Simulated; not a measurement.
Debugging a geometry optimisation of CH3BFO, SMILES CB([O])F (unnamed code's Python interface).

Run as a notebook:

**Cell 1**
```python
import itertools

import dft as az
from ase.data import atomic_numbers, covalent_radii
import numpy as np

geometry_ang = [
    ("C", [-0.1113, 0.6497, -0.1189]),
    ("B", [0.1674, -0.8354, 0.1443]),
    ("O", [0.7347, -1.2354, 1.4013]),
    ("F", [-0.044, -1.8153, -0.8663]),
    ("H", [0.1296, 1.3016, 0.7302]),
    ("H", [0.4054, 1.0559, -1.0219]),
    ("H", [-1.2205, 0.8109, -0.3143]),
]
ch3bfo = az.Crystal.molecule()
for symbol, xyz in geometry_ang:
    ch3bfo = ch3bfo.atom(symbol, xyz)
```

**Cell 2**
```python
calculation = (
    ch3bfo
    .basis(gaussian="cc-pVDZ")
    .functional("PBE0", dispersion="d4")
    .spin("collinear", total=1)
)
symbols = [site.symbol for site in ch3bfo.cartesian_sites]
start = np.array([site.position_ang for site in ch3bfo.cartesian_sites], dtype=float)
report = calculation.relax(force_tolerance=0.02, max_steps=30).run().report
end = np.array(report["positions_ang"])
```
Output:
```text
Traceback (most recent call last):
  File "<cell 2>", line 3, in <module>
    .basis(gaussian="cc-pVDZ")
     ^^^^^
AttributeError: 'Crystal' object has no attribute 'basis'
```

Find the fault and give the corrected session.

The fault: settings are called on the crystal, without .calculation(). The cap on steps that the faulty run carried goes too. The change:

```diff
--- before
+++ after
@@
 calculation = (
-    ch3bfo
+    ch3bfo.calculation()
     .basis(gaussian="cc-pVDZ")
@@
 start = np.array([site.position_ang for site in ch3bfo.cartesian_sites], dtype=float)
-report = calculation.relax(force_tolerance=0.02, max_steps=30).run().report
+report = calculation.relax(force_tolerance=0.02).run().report
 end = np.array(report["positions_ang"])
```

The cells in order, each with its output:

(earlier cells as before)

```python
calculation = (
    ch3bfo.calculation()
    .basis(gaussian="cc-pVDZ")
    .functional("PBE0", dispersion="d4")
    .spin("collinear", total=1)
)
symbols = [site.symbol for site in ch3bfo.cartesian_sites]
start = np.array([site.position_ang for site in ch3bfo.cartesian_sites], dtype=float)
report = calculation.relax(force_tolerance=0.02).run().report
end = np.array(report["positions_ang"])
```

```python
print("reference energy %16.6f eV" % report["reference_energy_ev"])
print("total energy     %16.6f eV" % report["free_energy_ev"])
print("occupied orbitals outside the frozen core (up, down):", report["n_occupied"], " frozen:", report["n_frozen"], " virtual:", report["n_virtual"])
```

    reference energy     -6520.558054 eV
    total energy         -6520.629083 eV
    occupied orbitals outside the frozen core (up, down): [16, 15]  frozen: 0  virtual: [55, 56]

```python
# pairs closer than 1.2 times the sum of covalent radii, before or after
radius = [covalent_radii[atomic_numbers[s]] for s in symbols]
span = lambda where, i, j: np.linalg.norm(where[i] - where[j])
bonded = [(i, j) for i, j in itertools.combinations(range(len(symbols)), 2) if min(span(start, i, j), span(end, i, j)) < 1.2 * (radius[i] + radius[j])]
print("pair        before    after (A)")
for i, j in bonded:
    print(f"{symbols[i]}{i}-{symbols[j]}{j}".ljust(10), f"{span(start, i, j):8.4f} {span(end, i, j):8.4f}")
```

    pair        before    after (A)
    C0-B1        1.5338   1.5712
    C0-H4        1.0973   1.0977
    C0-H5        1.1169   1.1026
    C0-H6        1.1378   1.1026
    B1-O2        1.4359   1.3402
    B1-F3        1.4234   1.3425

```python
charges = report["charge_distribution"]
print("dipole moment", round(4.803205 * float(np.linalg.norm(charges["dipole_moment_e_ang"])), 3), "D")
print("Mulliken:", [(s, round(q, 3)) for s, q in zip(symbols, charges["mulliken_charges_e"])])
with open("ch3bfo_opt.xyz", "w") as handle:
    handle.write(f"{len(symbols)}\nrelaxed CH3BFO\n")
    handle.writelines(f"{s:2s} {x:11.6f} {y:11.6f} {z:11.6f}\n" for s, (x, y, z) in zip(symbols, end))
```

    dipole moment 1.73 D
    Mulliken: [('C', -0.203), ('B', 0.14), ('O', -0.032), ('F', -0.125), ('H', 0.067), ('H', 0.077), ('H', 0.077)]

File `ch3bfo_opt.xyz` afterwards:
```text
7
relaxed CH3BFO
C    -0.131907    0.670965   -0.104796
B     0.187095   -0.850056    0.126326
O     0.713095   -1.203882    1.307154
F    -0.048520   -1.784328   -0.808543
H     0.128177    1.314559    0.745535
H     0.422536    1.010715   -0.995263
H    -1.209176    0.774026   -0.316013
```

What to keep in mind:
- Total energies depend on the basis set; only differences at equal settings carry meaning.
- The end point is the stationary point reached from this start; no frequency run checks that it is a minimum, and the basis set is modest.
- Total less reference energy is the dispersion correction.
- The whole script took 35 s on 1 thread of Arm Neoverse V2 (shared host), peak memory 0.25 GiB.
